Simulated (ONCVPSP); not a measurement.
**An ONCV potential for Ir, from input to tests**

Do these settings give a usable potential? It is generated, then checked for transferability, scattering, ghosts and hardness.

Program: ONCVPSP 4.0.1.1 (patched build). Reference atom: PBE, scalar-relativistic, spherical and spin-unpolarised. All values are calculated.

**1. Settings**

Typed settings, in words:

```json
{"element": "iridium (Ir, Z = 77)", "type": "optimised norm-conserving Vanderbilt (ONCV)", "frozen core": "[Kr] 4d10", "valence charge": "31", "reference configuration": "4f14 5s2 5p6 5d7 6s1.5 (charge +0.5)", "partial waves": "5s+6s: rc 1.40 bohr, ncon 3, nbas 6, qcut 6.7 1/bohr, 2 projectors; 5p: rc 1.10 bohr, ncon 3, nbas 6, qcut 7.7 1/bohr, 2 projectors, debl 2.4 Ha; 5d: rc 1.55 bohr, ncon 5, nbas 8, qcut 7.3 1/bohr, 2 projectors, debl 2.2 Ha; 4f: rc 0.95 bohr, ncon 5, nbas 10, qcut 18.3 1/bohr, 1 projector", "local potential": "polynomial inside 0.85 bohr (lpopt 4, dvloc0 6 Ha)", "core correction": "Teter function, fcfact 2.75, rcfact 1.3"}
```

The nodes and maxima of the atom's own shells, from an earlier all-electron run, set the scale for the radii.

All-electron outer shells of the reference configuration (PBE, scalar-relativistic, ld1.x):

| shell | level (eV) | outermost node (bohr) | outermost maximum (bohr) |
| --- | --- | --- | --- |
| 4d | -294.99 | 0.21 | 0.42 |
| 5s | -102.00 | 0.50 | 0.89 |
| 4f | -66.19 | – | 0.39 |
| 5p | -58.73 | 0.54 | 1.01 |
| 5d | -11.11 | 0.59 | 1.29 |
| 6s | -9.85 | 1.17 | 2.35 |
| 6p | -4.07 | 1.39 | 3.22 |

**2. Generating the potential**

The input, Ir.dat:

```
# ATOM AND REFERENCE CONFIGURATION
# atsym  z   nc   nv     iexc    psfile
  Ir 77.00    9    5        4      upf
#
#   n    l    f
    1    0    2.00
    2    0    2.00
    2    1    6.00
    3    0    2.00
    3    1    6.00
    3    2   10.00
    4    0    2.00
    4    1    6.00
    4    2   10.00
    4    3   14.00
    5    0    2.00
    5    1    6.00
    5    2    7.00
    6    0    1.50
#
# PSEUDOPOTENTIAL AND OPTIMIZATION
# lmax
    3
#
#   l,   rc,      ep,       ncon, nbas, qcut
    0    1.40    0.00    3    6    6.70
    1    1.10    0.00    3    6    7.70
    2    1.55    0.00    5    8    7.30
    3    0.95    0.00    5   10   18.30
#
# LOCAL POTENTIAL
# lloc, lpopt,  rc(5),   dvloc0
    4    4    0.85    6.00
#
# VANDERBILT-KLEINMAN-BYLANDER PROJECTORs
# l, nproj, debl
    0    2    1.70
    1    2    2.40
    2    2    2.20
    3    1    3.80
#
# MODEL CORE CHARGE
# icmod, fcfact, rcfact
    3    2.75    1.30
#
# LOG DERIVATIVE ANALYSIS
# epsh1, epsh2, depsh
   -5.00    5.00    0.04
#
# OUTPUT GRID
# rlmax, drl
    6.00    0.01
#
# TEST CONFIGURATIONS
# ncnf
    4
# nvcnf
#   n    l    f
    5
    4    3   14.00
    5    0    2.00
    5    1    6.00
    5    2    7.00
    6    0    2.00
#
    5
    4    3   14.00
    5    0    2.00
    5    1    6.00
    5    2    7.00
    6    0    1.00
#
    5
    4    3   14.00
    5    0    2.00
    5    1    6.00
    5    2    7.00
    6    0    0.00
#
    5
    4    3   13.00
    5    0    2.00
    5    1    6.00
    5    2    8.00
    6    0    1.00
#
```

Launch:

```sh
$ oncvpsp.x < Ir.dat > Ir.out
```

The output, Ir.out (without the consistency checks and plot data):

```text
ONCVPSP  (Optimized Norm-Conservinng Vanderbilt PSeudopotential)
scalar-relativistic version 4.0.1.1, modified

#   n    l    f        energy (Ha)
    1    0    2.00    -2.7981958E+03
    2    0    2.00    -4.8961254E+02
    2    1    6.00    -4.2530834E+02
    3    0    2.00    -1.1462973E+02
    3    1    6.00    -9.5830483E+01
    3    2   10.00    -7.5157111E+01
    4    0    2.00    -2.4570338E+01
    4    1    6.00    -1.8406104E+01
    4    2   10.00    -1.0840524E+01
    4    3   14.00    -2.4324622E+00
    5    0    2.00    -3.7483626E+00
    5    1    6.00    -2.1582199E+00
    5    2    7.00    -4.0815441E-01
    6    0    1.50    -3.6201143E-01

Reference configufation results
  iterations    25
  all-electron total energy (Ha)   -1.78274013D+04

Begin loop to  construct optimized pseudo wave functions
and semi-local pseudopoentials for all angular momenta

Calculating optimized projector #   1

 for l=   0

    Fraction of norm inside rc  0.900029
    Optimizing pswf for qcut=   6.70 a_B^-1,  ecut=  22.46 Ha
    Residual kinetic energy error=  4.51D-04 Ha

    Energy error per electron        Cutoff
         Ha          eV             Ha
         0.01000     0.27211       16.10
         0.00100     0.02721       20.62
         0.00010     0.00272       50.62

Calculating optimized projector #   2

 for l=   0

    Fraction of norm inside rc  0.049863
    Optimizing pswf for qcut=   6.70 a_B^-1,  ecut=  22.46 Ha
    Residual kinetic energy error=  2.87D-04 Ha

    Energy error per electron        Cutoff
         Ha          eV             Ha
         0.01000     0.27211       13.72
         0.00100     0.02721       19.69
         0.00010     0.00272       32.47
         0.00001     0.00027       60.88

   Wellstate for l =  1  n =  6
     eigenvalue =   0.2418
     asymptotic potential =   0.7418
     half-point radius =  2.8664

Calculating optimized projector #   1

 for l=   1

    Fraction of norm inside rc  0.503220
    Optimizing pswf for qcut=   7.72 a_B^-1,  ecut=  29.77 Ha
    Residual kinetic energy error=  3.29D-03 Ha

    Energy error per electron        Cutoff
         Ha          eV             Ha
         0.01000     0.27211       25.20
         0.00100     0.02721       54.63
         0.00010     0.00272      118.18

Calculating optimized projector #   2

 for l=   1

    Fraction of norm inside rc  0.065640
    Optimizing pswf for qcut=   7.72 a_B^-1,  ecut=  29.77 Ha
    Residual kinetic energy error=  9.80D-04 Ha

    Energy error per electron        Cutoff
         Ha          eV             Ha
         0.01000     0.27211       19.39
         0.00100     0.02721       29.75
         0.00010     0.00272       82.56
         0.00001     0.00027      181.15

   Wellstate for l =  2  n =  7
     eigenvalue =   1.7918
     asymptotic potential =   2.2918
     half-point radius =  3.9598

Calculating optimized projector #   1

 for l=   2

    Fraction of norm inside rc  0.499717
    Optimizing pswf for qcut=   7.31 a_B^-1,  ecut=  26.70 Ha
    Residual kinetic energy error=  9.45D-05 Ha

    Energy error per electron        Cutoff
         Ha          eV             Ha
         0.01000     0.27211       13.65
         0.00100     0.02721       17.44
         0.00010     0.00272       24.57
         0.00001     0.00027       85.08

Calculating optimized projector #   2

 for l=   2

    Fraction of norm inside rc  0.077817
    Optimizing pswf for qcut=   7.31 a_B^-1,  ecut=  26.70 Ha
    Residual kinetic energy error=  3.17D-05 Ha

    Energy error per electron        Cutoff
         Ha          eV             Ha
         0.01000     0.27211       13.40
         0.00100     0.02721       17.44
         0.00010     0.00272       20.89
         0.00001     0.00027       48.88

Calculating optimized projector #   1

 for l=   3

    Fraction of norm inside rc  0.932742
    Optimizing pswf for qcut=  18.30 a_B^-1,  ecut= 167.38 Ha
    Residual kinetic energy error=  1.67D-04 Ha

    Energy error per electron        Cutoff
         Ha          eV             Ha
         0.01000     0.27211      139.90
         0.00100     0.02721      155.06
         0.00010     0.00272      198.68
         0.00001     0.00027      459.02

Construct Vanderbilt / Kleinmman-Bylander projectors

B matrix Hermiticity error, ll=   0
   1   2    5.8623E-04

  Orthonormal projector coefficients  1.5364E+01  3.2099E+00

B matrix Hermiticity error, ll=   1
   1   2    4.2503E-04

  Orthonormal projector coefficients  1.3664E+01  2.6234E+00

B matrix Hermiticity error, ll=   2
   1   2   -2.3976E-04

  Orthonormal projector coefficients  7.4081E+00  1.0971E+00

Model core correction analysis
  based on d2Exc/dn_idn_j

d2excae - all-electron derivatives

   -2.847584D-02   -1.124577D-02   -7.696126D-03   -2.951957D-03
   -9.368785D-04
   -1.124565D-02   -2.968662D-02   -2.564382D-02   -1.258100D-02
   -1.779456D-03
   -7.696059D-03   -2.564386D-02   -2.528552D-02   -1.593762D-02
   -2.649547D-03
   -2.951943D-03   -1.258105D-02   -1.593764D-02   -1.820135D-02
   -1.144831D-02
   -9.368729D-04   -1.779358D-03   -2.649193D-03   -1.144696D-02
   -2.615896D-02

d2excps - pseudofunction derivatives with no core correction

   -5.175145D-02   -1.941222D-02   -9.971782D-03   -3.264778D-03
   -1.736212D-03
   -1.941232D-02   -2.682825D-02   -2.491860D-02   -1.267680D-02
   -1.639207D-03
   -9.971752D-03   -2.491854D-02   -2.641278D-02   -1.652996D-02
   -2.597687D-03
   -3.264778D-03   -1.267683D-02   -1.653001D-02   -1.838175D-02
   -1.147266D-02
   -1.736228D-03   -1.639138D-03   -2.597332D-03   -1.147132D-02
   -2.614477D-02

rms 2nd derivative error    5.284930E-03

rmatch, rhocmatch    0.5249  139.9523

Teter function model core charge with specified parameters

d2excps - pseudofunction derivatives with core correction

   -3.977999D-02   -1.646352D-02   -9.255371D-03   -3.128492D-03
   -1.410216D-03
   -1.646349D-02   -2.603689D-02   -2.453344D-02   -1.259736D-02
   -1.557187D-03
   -9.255319D-03   -2.453337D-02   -2.626154D-02   -1.650784D-02
   -2.555092D-03
   -3.128488D-03   -1.259738D-02   -1.650788D-02   -1.838391D-02
   -1.146239D-02
   -1.410218D-03   -1.557082D-03   -2.554737D-03   -1.146105D-02
   -2.613664D-02

rms 2nd derivative error    2.864601E-03

Pseudoatom total energy -474.515422

Diagnostic tests using Vanderbilt-Kleinman-Bylander pseudopotentials
  1 or more projectors used as specified by nproj input data

   l    rcore       rmatch      e in        delta e   norm test  slope test

   0   1.4000183   1.4425258  -3.7483626   0.0000826   1.0002763   1.0002968
   0   1.4000183   1.4425258  -0.3620114   0.0000092   1.0000682   1.0000680

   1   1.1020834   1.1355451  -2.1582199   0.0000933   1.0001975   1.0004395
   1   1.1020834   1.1355451   0.2417801   0.0003171   1.0005647   1.0005647

   2   1.5591839   1.6065241  -0.4081544   0.0000027   1.0000944   1.0001121
   2   1.5591839   1.6065241   1.7918456   0.0000112   1.0004038   1.0004038

   3   0.9546912   0.9836777  -2.4324622  -0.0000189   0.9999811   1.0000263

 Testing for bound ghosts
   n   l    E NL Schr. Eq   E Basis Diag.   E Cutoff

   1   0       -3.748280       -3.748308     65.40
   2   0       -0.362002       -0.265480     65.40

   2   1       -2.158127       -2.156546    126.48

   3   2       -0.408152       -0.402722    141.48

   4   3       -2.432481       -2.432224    542.90

 Testing for highly-localized positive-energy ghosts
       l    <radius>/rc     E Basis Diag.   E Cutoff

       0        0.592301        5.554700     65.40  WARNING - GHOST(+)

Test configuration 0

   n   l     f        eae           eps        diff
   1   0  2.0000-2798.19580708
   2   0  2.0000 -489.61253949
   2   1  6.0000 -425.30834167
   3   0  2.0000 -114.62973000
   3   1  6.0000  -95.83048279
   3   2 10.0000  -75.15711082
   4   0  2.0000  -24.57033758
   4   1  6.0000  -18.40610433
   4   2 10.0000  -10.84052368
   4   3 14.0000   -2.43246224   -2.43248109   -1.89D-05
   5   0  2.0000   -3.74836260   -3.74828000    8.26D-05
   5   1  6.0000   -2.15821988   -2.15812661    9.33D-05
   5   2  7.0000   -0.40815441   -0.40815176    2.65D-06
   6   0  1.5000   -0.36201143   -0.36200225    9.19D-06

    Total energies and differences
      AE_ref= -1.78274013D+04  AE_tst= -1.78274013D+04  dif=  0.00D+00
      PS_ref= -4.74515422D+02  PS_tst= -4.74515422D+02  dif=  9.60D-11
      PSP excitation error= -9.60D-11

Test configuration 1

   n   l     f        eae           eps        diff
   1   0  2.0000-2798.04809588
   2   0  2.0000 -489.46589911
   2   1  6.0000 -425.16167727
   3   0  2.0000 -114.48286607
   3   1  6.0000  -95.68361679
   3   2 10.0000  -75.01033426
   4   0  2.0000  -24.42333224
   4   1  6.0000  -18.25911217
   4   2 10.0000  -10.69358011
   4   3 14.0000   -2.28550074   -2.28401336    1.49D-03
   5   0  2.0000   -3.60091853   -3.60041625    5.02D-04
   5   1  6.0000   -2.01014307   -2.01000172    1.41D-04
   5   2  7.0000   -0.26266829   -0.26271165   -4.34D-05
   6   0  2.0000   -0.23267220   -0.23262698    4.52D-05

    Total energies and differences
      AE_ref= -1.78274013D+04  AE_tst= -1.78275495D+04  dif= -1.48D-01
      PS_ref= -4.74515422D+02  PS_tst= -4.74663749D+02  dif= -1.48D-01
      PSP excitation error=  4.30D-05

Test configuration 2

   n   l     f        eae           eps        diff
   1   0  2.0000-2798.35470907
   2   0  2.0000 -489.77016094
   2   1  6.0000 -425.46599407
   3   0  2.0000 -114.78754322
   3   1  6.0000  -95.98829847
   3   2 10.0000  -75.31483082
   4   0  2.0000  -24.72827796
   4   1  6.0000  -18.56402584
   4   2 10.0000  -10.99838306
   4   3 14.0000   -2.59031417   -2.59213947   -1.83D-03
   5   0  2.0000   -3.90655020   -3.90699035   -4.40D-04
   5   1  6.0000   -2.31690693   -2.31688559    2.13D-05
   5   2  7.0000   -0.56312981   -0.56308474    4.51D-05
   6   0  1.0000   -0.49856597   -0.49862090   -5.49D-05

    Total energies and differences
      AE_ref= -1.78274013D+04  AE_tst= -1.78271865D+04  dif=  2.15D-01
      PS_ref= -4.74515422D+02  PS_tst= -4.74300541D+02  dif=  2.15D-01
      PSP excitation error= -8.82D-05

Test configuration 3

   n   l     f        eae           eps        diff
   1   0  2.0000-2798.70196854
   2   0  2.0000 -490.11424978
   2   1  6.0000 -425.81016652
   3   0  2.0000 -115.13187023
   3   1  6.0000  -96.33263159
   3   2 10.0000  -75.65896240
   4   0  2.0000  -25.07279106
   4   1  6.0000  -18.90848291
   4   2 10.0000  -11.34267453
   4   3 14.0000   -2.93449682   -2.94083117   -6.33D-03
   5   0  2.0000   -4.25079574   -4.25260230   -1.81D-03
   5   1  6.0000   -2.66153524   -2.66174255   -2.07D-04
   5   2  7.0000   -0.89701874   -0.89690935    1.09D-04

    Total energies and differences
      AE_ref= -1.78274013D+04  AE_tst= -1.78265445D+04  dif=  8.57D-01
      PS_ref= -4.74515422D+02  PS_tst= -4.73658193D+02  dif=  8.57D-01
      PSP excitation error= -4.65D-04

Test configuration 4

   n   l     f        eae           eps        diff
   1   0  2.0000-2798.77313210
   2   0  2.0000 -490.22669358
   2   1  6.0000 -425.91694879
   3   0  2.0000 -115.30918720
   3   1  6.0000  -96.50877249
   3   2 10.0000  -75.82982318
   4   0  2.0000  -25.18216056
   4   1  6.0000  -19.00006099
   4   2 10.0000  -11.41579465
   4   3 13.0000   -2.98347102   -2.99805539   -1.46D-02
   5   0  2.0000   -4.05978693   -4.09677185   -3.70D-02
   5   1  6.0000   -2.42878307   -2.42997526   -1.19D-03
   5   2  8.0000   -0.60876693   -0.60568050    3.09D-03
   6   0  1.0000   -0.50517208   -0.50956345   -4.39D-03

    Total energies and differences
      AE_ref= -1.78274013D+04  AE_tst= -1.78249845D+04  dif=  2.42D+00
      PS_ref= -4.74515422D+02  PS_tst= -4.72090737D+02  dif=  2.42D+00
      PSP excitation error= -7.95D-03
```

It took 6.1 s on 1 thread of Neoverse-N1, shared host.

Partial waves on a coarse radial grid (AE all-electron, PS pseudo):

```
r (bohr)    5p AE   5p PS   4f AE   4f PS
   0.078   0.0303  0.0085  0.1131  0.0077
   0.155   0.3717  0.0347  0.5563  0.1005
   0.232  -0.1049  0.0821  1.0226  0.3920
   0.310  -0.5200  0.1541  1.3078  0.8735
   0.388  -0.5565  0.2503  1.3975  1.3511
   0.465  -0.3203  0.3659  1.3561  1.5994
   0.542   0.0259  0.4960  1.2461  1.5551
   0.620   0.3753  0.6352  1.1058  1.3156
   0.698   0.6656  0.7733  0.9605  1.0436
   0.775   0.8756  0.8990  0.8243  0.8405
   0.852   1.0113  1.0025  0.7008  0.7016
   0.930   1.0827  1.0724  0.5907  0.5907
   1.008   1.1019  1.0987  0.4954  0.4954
   1.085   1.0826  1.0824  0.4150  0.4150
   1.162   1.0370  1.0368  0.3468  0.3468
   1.240   0.9734  0.9732  0.2886  0.2887
   1.318   0.8998  0.8996  0.2400  0.2400
   1.395   0.8228  0.8227  0.1998  0.1998
   1.472   0.7454  0.7453  0.1663  0.1663
   1.550   0.6691  0.6690  0.1381  0.1381
   1.628   0.5969  0.5968  0.1147  0.1147
   1.705   0.5304  0.5303  0.0955  0.0955
   1.782   0.4693  0.4692  0.0796  0.0796
   1.860   0.4130  0.4130  0.0661  0.0661
   1.938   0.3624  0.3623  0.0550  0.0550
   2.015   0.3176  0.3176  0.0459  0.0459
```

Densities times 4π (e/bohr³); a dash where the program caps the true core:

```
r (bohr)  pseudo valence  true core  model core
   0.078           3.997          –       369.2
   0.232           44.89          –       265.9
   0.388           177.3      353.3       133.7
   0.542           126.4      120.8       45.19
   0.698           45.51      26.66       8.818
   0.852           24.61      5.254      0.7298
   1.008           16.54      0.984    0.001119
   1.162           10.82     0.1885    0.007576
   1.318           6.774    0.03588    0.000328
   1.472           4.243   0.007066   0.0003501
   1.628           2.694   0.001381   7.143e-05
   1.782           1.771  0.0002798   2.538e-05
   1.938           1.195  5.628e-05   1.765e-05
```

**3. The configuration tests of the same run**

Energies count from the reference configuration 4f14 5s2 5p6 5d7 6s1.5; the error is all-electron less pseudo.

| valence configuration | charge | ΔE all-electron (eV) | error AE − PS (meV) |
| --- | --- | --- | --- |
| 4f14 5s2 5p6 5d7 6s2 | 0 | -4.035 | +1.2 |
| 4f14 5s2 5p6 5d7 6s1 | +1 | 5.845 | -2.4 |
| 4f14 5s2 5p6 5d7 6s0 | +2 | 23.314 | -13 |
| 4f13 5s2 5p6 5d8 6s1 | +1 | 65.763 | -216 |

**4. Does it scatter like the atom?**

Taken from the files of the generation run. The phase is arctan(r·R′/R) of the radial function R, unwrapped, with energies in Ha. A pole is an energy at which the radial function vanishes at the test radius. The pseudo phase is shifted by a multiple of π to meet the all-electron one at the reference energy. Levels narrower than the energy grid can be missing from the poles. The last column is the largest difference on the grid between −0.5 and +0.5 Ha.

```tsv
channel	radius (bohr)	reference (Ha)	poles AE	poles PS	window around the reference with phases within 0.05 rad (Ha)	largest difference near zero (rad)
s	1.42	-0.36	-2.67	-2.67	below 2.8	0.000
p	1.12	-2.16	3.83	3.81	the whole range	0.000
d	1.58	-0.41	1.65	1.65	the whole range	0.000
f	0.97	-2.43	-1.55	-1.52	below 0.8	0.038
```

Phases (rad) along the scan:

| E (Ha) | f AE | f PS | p AE | p PS |
| --- | --- | --- | --- | --- |
| -4.96 | 0.897 | 0.924 | 0.487 | 0.485 |
| -4.48 | 0.746 | 0.780 | 0.236 | 0.235 |
| -4.00 | 0.470 | 0.515 | -0.072 | -0.073 |
| -3.52 | -0.060 | -0.014 | -0.392 | -0.392 |
| -3.04 | -0.744 | -0.730 | -0.668 | -0.668 |
| -2.56 | -1.189 | -1.189 | -0.878 | -0.878 |
| -2.08 | -1.423 | -1.421 | -1.032 | -1.032 |
| -1.60 | -1.560 | -1.553 | -1.145 | -1.145 |
| -1.12 | -1.653 | -1.640 | -1.230 | -1.230 |
| -0.64 | -1.725 | -1.705 | -1.296 | -1.296 |
| -0.16 | -1.786 | -1.757 | -1.348 | -1.348 |
| 0.32 | -1.841 | -1.803 | -1.391 | -1.391 |
| 0.80 | -1.896 | -1.846 | -1.427 | -1.427 |
| 1.28 | -1.953 | -1.887 | -1.457 | -1.457 |
| 1.76 | -2.016 | -1.930 | -1.484 | -1.484 |
| 2.24 | -2.088 | -1.975 | -1.507 | -1.507 |
| 2.72 | -2.175 | -2.024 | -1.528 | -1.528 |
| 3.20 | -2.281 | -2.079 | -1.547 | -1.548 |
| 3.68 | -2.416 | -2.143 | -1.565 | -1.566 |
| 4.16 | -2.588 | -2.217 | -1.582 | -1.583 |
| 4.64 | -2.804 | -2.306 | -1.599 | -1.600 |

**5. Plane-wave cutoff and ghosts**

Read off the output, the cutoffs (Ha) at which the residual kinetic energy of the hardest occupied pseudo-wave falls to 1 and 0.1 mHa per electron: 155 Ha and 199 Ha.

The program's own ghost test: no bound ghost flagged; GHOST(+) flagged for s at 151.2 eV.

Cutoff (Ha) at which the first wave of each channel reaches a given error (Ha per electron):

```csv
error,s,p,d,f
1.0e-02,16.1,25.2,13.6,139.9
3.2e-03,18.4,30.2,15.6,148.3
1.0e-03,20.6,54.6,17.4,155.1
3.2e-04,28.1,87.6,19.5,162.8
1.0e-04,50.6,118.2,24.6,198.7
```

**6. Results**

| quantity | value |
| --- | --- |
| cutoffs for 1 and 0.1 mHa per electron, occupied waves | 155 Ha and 199 Ha |
| bound ghosts | none found |
| GHOST(+) flags | s at 151 eV |
| largest test error (AE − PS) | -216 meV, for 4f13 5s2 5p6 5d8 6s1 |
| largest phase difference near zero energy, channels read | 0.038 rad |
| rms error of d²Exc/dn², without and with the model core | 5.28 and 2.86 mHa |

**Reading.** By total energies transferability is poor: the largest error is 216 meV on 65.8 eV, for 4f13 5s2 5p6 5d8 6s1. That test lies far up in energy; among those under 40 eV, nearer to bonding, the largest error is 13 meV. The potential is very hard: the looser tolerance needs 155 Ha. At the looser tolerance the 4f wave is the slowest; 5p needs 55 Ha. It is free of bound ghosts as far as tested. Of the channels read, f scatters worst near zero energy, by up to 0.04 rad. The program also flags highly localised states, GHOST(+) (s). All of this concerns the isolated atom, not yet a solid.
